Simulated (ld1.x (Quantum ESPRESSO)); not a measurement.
# A PAW potential for Tb, from input to tests, part 2 of 2

Task: generate the file, and judge it by its errors in other configurations, its logarithmic derivatives, its ghosts and its cutoff.

ld1.x (Quantum ESPRESSO) 7.5; PBE, scalar-relativistic. Step numbers count through all parts.

## Step 3: Transferability test

Tb.test.in

```
 &input
   title='Tb', zed=65., rel=1, dft='PBE', iswitch=2,
   config='[Xe] 4f9 5d0 6s1.5 6p0'
 /
 &test
   file_pseudo='Tb.UPF', nconf=8,
   configts(1)='4f9 5s2 5p6 5d0 6s1.5 6p0',
   configts(2)='4f9 5s2 5p6 5d0 6s2 6p0',
   configts(3)='4f9 5s2 5p6 5d0 6s1 6p0',
   configts(4)='4f9 5s2 5p6 5d0 6s0 6p0',
   configts(5)='4f9 5s2 5p6 5d1 6s0 6p0',
   configts(6)='4f9 5s2 5p6 5d0 6s1 6p1',
   configts(7)='4f8 5s2 5p6 5d1 6s1 6p0',
   configts(8)='4f7 5s2 5p6 5d0 6s0 6p0'
 /
```

The run is started by

```sh
ld1.x < Tb.test.in > Tb.test.out
```

Tb.test.out, the pseudopotential blocks, each with the warnings that came before it:

```text
     ---------------------- Testing the pseudopotential ----------------------

     Tb
     scalar relativistic calculation

     atomic number is 65.00   valence charge is 19.00
     dft =SLA  PW   PBX  PBC   lsd =0 sic =0 latt =0  beta=0.20 tr2=1.0E-14
     mesh =1263 r(mesh) =  99.54529 xmin = -7.00 dx = 0.01250

     n l     nl             e AE (Ry)        e PS (Ry)    De AE-PS (Ry)
     4 3     4F   1( 9.00)       -0.44488       -0.44490        0.00002
     1 0     5S   1( 2.00)       -3.71441       -3.71446        0.00005
     2 1     5P   1( 6.00)       -2.04906       -2.04911        0.00005
     3 2     5D   1( 0.00)       -0.29307       -0.29310        0.00003
     2 0     6S   1( 1.50)       -0.45114       -0.45116        0.00002
     3 1     6P   1( 0.00)       -0.23475       -0.23476        0.00001

     eps = 3.5E-15  iter = 10

     Etot =  -23417.709843 Ry,  -11708.854922 Ha, -318614.173770 eV
     Etotps =  -728.289867 Ry,    -364.144934 Ha,   -9908.888439 eV

     Ekin =     492.667462 Ry,     246.333731 Ha,    6703.082300 eV
     Encl =    -949.637535 Ry,    -474.818768 Ha,  -12920.476882 eV
     Ehrt =     240.288788 Ry,     120.144394 Ha,    3269.295511 eV
     Ecxc =    -511.608582 Ry,    -255.804291 Ha,   -6960.789368 eV
     (Ecc =     -71.136578 Ry,     -35.568289 Ha,    -967.862456 eV)

     ---------------------- End of pseudopotential test ----------------------

     ---------------------- Testing the pseudopotential ----------------------

     Tb
     scalar relativistic calculation

     atomic number is 65.00   valence charge is 19.00
     dft =SLA  PW   PBX  PBC   lsd =0 sic =0 latt =0  beta=0.20 tr2=1.0E-14
     mesh =1263 r(mesh) =  99.54529 xmin = -7.00 dx = 0.01250

     n l     nl             e AE (Ry)        e PS (Ry)    De AE-PS (Ry)
     4 3     4F   1( 9.00)       -0.22265       -0.22377        0.00112
     1 0     5S   1( 2.00)       -3.48997       -3.49018        0.00021
     2 1     5P   1( 6.00)       -1.82491       -1.82513        0.00022
     3 2     5D   1( 0.00)       -0.09556       -0.09552       -0.00004
     2 0     6S   1( 2.00)       -0.27228       -0.27229        0.00002
     3 1     6P   1( 0.00)       -0.08613       -0.08624        0.00011

     eps = 1.5E-15  iter = 17

     Etot =  -23417.890058 Ry,  -11708.945029 Ha, -318616.625721 eV
     Etotps =  -728.470213 Ry,    -364.235107 Ha,   -9911.342170 eV
     dEtot_ae =      -0.180215 Ry
     dEtot_ps =      -0.180346 Ry,   Delta E=       0.000131 Ry

     Ekin =     492.602015 Ry,     246.301007 Ha,    6702.191844 eV
     Encl =    -953.762154 Ry,    -476.881077 Ha,  -12976.595176 eV
     Ehrt =     244.428339 Ry,     122.214169 Ha,    3325.616968 eV
     Ecxc =    -511.738413 Ry,    -255.869207 Ha,   -6962.555807 eV
     (Ecc =     -71.136578 Ry,     -35.568289 Ha,    -967.862456 eV)

     ---------------------- End of pseudopotential test ----------------------

     ---------------------- Testing the pseudopotential ----------------------

     Tb
     scalar relativistic calculation

     atomic number is 65.00   valence charge is 19.00
     dft =SLA  PW   PBX  PBC   lsd =0 sic =0 latt =0  beta=0.20 tr2=1.0E-14
     mesh =1263 r(mesh) =  99.54529 xmin = -7.00 dx = 0.01250

     n l     nl             e AE (Ry)        e PS (Ry)    De AE-PS (Ry)
     4 3     4F   1( 9.00)       -0.68946       -0.68846       -0.00100
     1 0     5S   1( 2.00)       -3.96157       -3.96148       -0.00008
     2 1     5P   1( 6.00)       -2.29533       -2.29504       -0.00029
     3 2     5D   1( 0.00)       -0.51132       -0.51147        0.00015
     2 0     6S   1( 1.00)       -0.64230       -0.64224       -0.00006
     3 1     6P   1( 0.00)       -0.39677       -0.39748        0.00072

     eps = 9.5E-15  iter = 13

     Etot =  -23417.437082 Ry,  -11708.718541 Ha, -318610.462666 eV
     Etotps =  -728.016920 Ry,    -364.008460 Ha,   -9905.174803 eV
     dEtot_ae =       0.272761 Ry
     dEtot_ps =       0.272947 Ry,   Delta E=      -0.000186 Ry

     Ekin =     492.660229 Ry,     246.330115 Ha,    6702.983893 eV
     Encl =    -945.047409 Ry,    -472.523704 Ha,  -12858.025032 eV
     Ehrt =     235.842221 Ry,     117.921111 Ha,    3208.796889 eV
     Ecxc =    -511.471962 Ry,    -255.735981 Ha,   -6958.930553 eV
     (Ecc =     -71.136578 Ry,     -35.568289 Ha,    -967.862456 eV)

     ---------------------- End of pseudopotential test ----------------------

     Warning: n=3, l=1 expected 1 nodes, found 2
     ---------------------- Testing the pseudopotential ----------------------

     Tb
     scalar relativistic calculation

     atomic number is 65.00   valence charge is 19.00
     dft =SLA  PW   PBX  PBC   lsd =0 sic =0 latt =0  beta=0.20 tr2=1.0E-14
     mesh =1263 r(mesh) =  99.54529 xmin = -7.00 dx = 0.01250

     n l     nl             e AE (Ry)        e PS (Ry)    De AE-PS (Ry)
     4 3     4F   1( 9.00)       -1.23653       -1.23421       -0.00232
     1 0     5S   1( 2.00)       -4.51437       -4.51378       -0.00059
     2 1     5P   1( 6.00)       -2.84375       -2.84164       -0.00210
     3 2     5D   1( 0.00)       -0.99868       -0.99878        0.00009
     2 0     6S   1( 0.00)       -1.05344       -1.05246       -0.00098
     3 1     6P   1( 0.00)       -0.73916       -0.73916        0.00000

     eps = 5.2E-15  iter = 22

     Etot =  -23416.590081 Ry,  -11708.295041 Ha, -318598.938634 eV
     Etotps =  -727.169746 Ry,    -363.584873 Ha,   -9893.648406 eV
     dEtot_ae =       1.119762 Ry
     dEtot_ps =       1.120122 Ry,   Delta E=      -0.000360 Ry

     Ekin =     492.307396 Ry,     246.153698 Ha,    6698.183354 eV
     Encl =    -934.542798 Ry,    -467.271399 Ha,  -12715.102524 eV
     Ehrt =     226.254661 Ry,     113.127331 Ha,    3078.351492 eV
     Ecxc =    -511.189005 Ry,    -255.594502 Ha,   -6955.080728 eV
     (Ecc =     -71.136578 Ry,     -35.568289 Ha,    -967.862456 eV)

     ---------------------- End of pseudopotential test ----------------------

     ---------------------- Testing the pseudopotential ----------------------

     Tb
     scalar relativistic calculation

     atomic number is 65.00   valence charge is 19.00
     dft =SLA  PW   PBX  PBC   lsd =0 sic =0 latt =0  beta=0.20 tr2=1.0E-14
     mesh =1263 r(mesh) =  99.54529 xmin = -7.00 dx = 0.01250

     n l     nl             e AE (Ry)        e PS (Ry)    De AE-PS (Ry)
     4 3     4F   1( 9.00)       -0.56756       -0.55804       -0.00953  !
     1 0     5S   1( 2.00)       -3.83185       -3.82686       -0.00499
     2 1     5P   1( 6.00)       -2.17349       -2.16854       -0.00494
     3 2     5D   1( 1.00)       -0.43214       -0.43185       -0.00029
     2 0     6S   1( 0.00)       -0.58770       -0.58728       -0.00043
     3 1     6P   1( 0.00)       -0.35860       -0.35960        0.00100

     eps = 8.0E-16  iter = 24

     Etot =  -23417.293439 Ry,  -11708.646719 Ha, -318608.508297 eV
     Etotps =  -727.872983 Ry,    -363.936492 Ha,   -9903.216443 eV
     dEtot_ae =       0.416405 Ry
     dEtot_ps =       0.416884 Ry,   Delta E=      -0.000479 Ry

     Ekin =     493.513453 Ry,     246.756726 Ha,    6714.592593 eV
     Encl =    -947.911271 Ry,    -473.955636 Ha,  -12896.989865 eV
     Ehrt =     238.181347 Ry,     119.090673 Ha,    3240.622312 eV
     Ecxc =    -511.656512 Ry,    -255.828256 Ha,   -6961.441483 eV
     (Ecc =     -71.136578 Ry,     -35.568289 Ha,    -967.862456 eV)

     ---------------------- End of pseudopotential test ----------------------

     ---------------------- Testing the pseudopotential ----------------------

     Tb
     scalar relativistic calculation

     atomic number is 65.00   valence charge is 19.00
     dft =SLA  PW   PBX  PBC   lsd =0 sic =0 latt =0  beta=0.20 tr2=1.0E-14
     mesh =1263 r(mesh) =  99.54529 xmin = -7.00 dx = 0.01250

     n l     nl             e AE (Ry)        e PS (Ry)    De AE-PS (Ry)
     4 3     4F   1( 9.00)       -0.32500       -0.32081       -0.00419
     1 0     5S   1( 2.00)       -3.59597       -3.59422       -0.00174
     2 1     5P   1( 6.00)       -1.92982       -1.92693       -0.00288
     3 2     5D   1( 0.00)       -0.17041       -0.17043        0.00002
     2 0     6S   1( 1.00)       -0.32952       -0.32891       -0.00061
     3 1     6P   1( 1.00)       -0.13148       -0.13198        0.00050

     eps = 9.4E-15  iter = 23

     Etot =  -23417.697965 Ry,  -11708.848982 Ha, -318614.012157 eV
     Etotps =  -728.278122 Ry,    -364.139061 Ha,   -9908.728633 eV
     dEtot_ae =       0.011878 Ry
     dEtot_ps =       0.011746 Ry,   Delta E=       0.000133 Ry

     Ekin =     493.587339 Ry,     246.793670 Ha,    6715.597865 eV
     Encl =    -952.776638 Ry,    -476.388319 Ha,  -12963.186555 eV
     Ehrt =     242.600771 Ry,     121.300385 Ha,    3300.751640 eV
     Ecxc =    -511.689593 Ry,    -255.844797 Ha,   -6961.891583 eV
     (Ecc =     -71.136578 Ry,     -35.568289 Ha,    -967.862456 eV)

     ---------------------- End of pseudopotential test ----------------------
```

2 tests gave no usable energy difference (4f8 5s2 5p6 5d1 6s1 6p0; 4f7 5s2 5p6 5d0 6s0 6p0); the test run stopped with "negative rho".

The tests as a table, with energies relative to 4f9 5s2 5p6 5d0 6s1.5 6p0. A star marks tests that logged a warning.

| valence configuration | charge | ΔE all-electron (eV) | error AE − PS (meV) |
| --- | --- | --- | --- |
| 4f9 5s2 5p6 5d0 6s2 6p0 | 0 | -2.452 | +1.8 |
| 4f9 5s2 5p6 5d0 6s1 6p0 | +1 | 3.711 | -2.5 |
| 4f9 5s2 5p6 5d0 6s0 6p0 * | +2 | 15.235 | -4.9 |
| 4f9 5s2 5p6 5d1 6s0 6p0 | +1 | 5.665 | -6.5 |
| 4f9 5s2 5p6 5d0 6s1 6p1 | 0 | 0.162 | +1.8 |

## Step 4: Logarithmic derivatives

Taken from the files of the generation run. The phase is arctan(r·u′/u) with u = r·R, unwrapped, with energies in Ry. A pole is an energy at which the radial function vanishes at the test radius. The pseudo phase is shifted by a multiple of π to meet the all-electron one at the reference energy. Levels narrower than the energy grid can be missing from the poles. Left out: s, p, d, where the overlap operator is not positive , so their phases aren't trusted. The last column is the largest difference on the grid between −1 and +1 Ry.

```tsv
channel	radius (bohr)	reference (Ry)	poles AE	poles PS	window around the reference with phases within 0.05 rad (Ry)	largest difference near zero (rad)
f	2.74	-0.44	-0.40, 3.87	-0.40, 3.87	the whole range	0.000
```

Phases (rad) along the scan:

```csv
E (Ry),f AE,f PS
-6.00,1.428,1.428
-5.48,1.422,1.422
-4.96,1.415,1.415
-4.44,1.407,1.407
-3.92,1.398,1.398
-3.40,1.387,1.387
-2.88,1.374,1.374
-2.36,1.357,1.357
-1.84,1.334,1.334
-1.32,1.300,1.300
-0.80,1.225,1.225
-0.28,-1.773,-1.773
0.24,-1.941,-1.941
0.76,-2.112,-2.112
1.28,-2.546,-2.546
1.80,-3.664,-3.665
2.32,-4.317,-4.318
2.84,-4.537,-4.537
3.36,-4.644,-4.644
3.88,-4.713,-4.714
4.40,-4.770,-4.771
4.92,-4.827,-4.828
```

## Step 5: Plane-wave convergence, by spherical Bessel functions

A separate test, outside the generator: the pseudo-atom's Hamiltonian at the reference potential is diagonalised in spherical Bessel functions j_l(qr) that vanish at 20 bohr, with q² up to the cutoff.

No cutoffs are read. The overlap operator is not positive in s, p, d (lowest eigenvalue -0.493), so the test is not defined there. The ghost test is not conclusive.

## Step 6: Outcome

What follows sums up all 2 parts.

| quantity | value |
| --- | --- |
| cutoffs | not determined |
| bound ghosts | not determined |
| largest test error (AE − PS) | -6.5 meV, for 4f9 5s2 5p6 5d1 6s0 6p0 (2 tests unsolved) |
| largest phase difference near zero energy, channels read | 0.000 rad |
| lowest eigenvalue of the overlap (Bessel basis) | -0.493 (p) |
| density cutoff estimated by the generator | 926 Ry |

The overlap operator is not positive definite in s, p, d, so a plane-wave run would break down once the basis is large enough. By total energies transferability is good where solved: the largest error is 6.5 meV on 5.7 eV, for 4f9 5s2 5p6 5d1 6s0 6p0. The test run broke off, so later configurations gave nothing; the verdict rests on few tests. No cutoffs are read. Ghosts could not be judged. Near zero energy the phases of the channels with partial waves that could be evaluated agree within 0.001 rad.

Timing: the run behind this took 3.1 s (wall time) on one thread of Arm Neoverse V1. The machine was shared with other jobs.
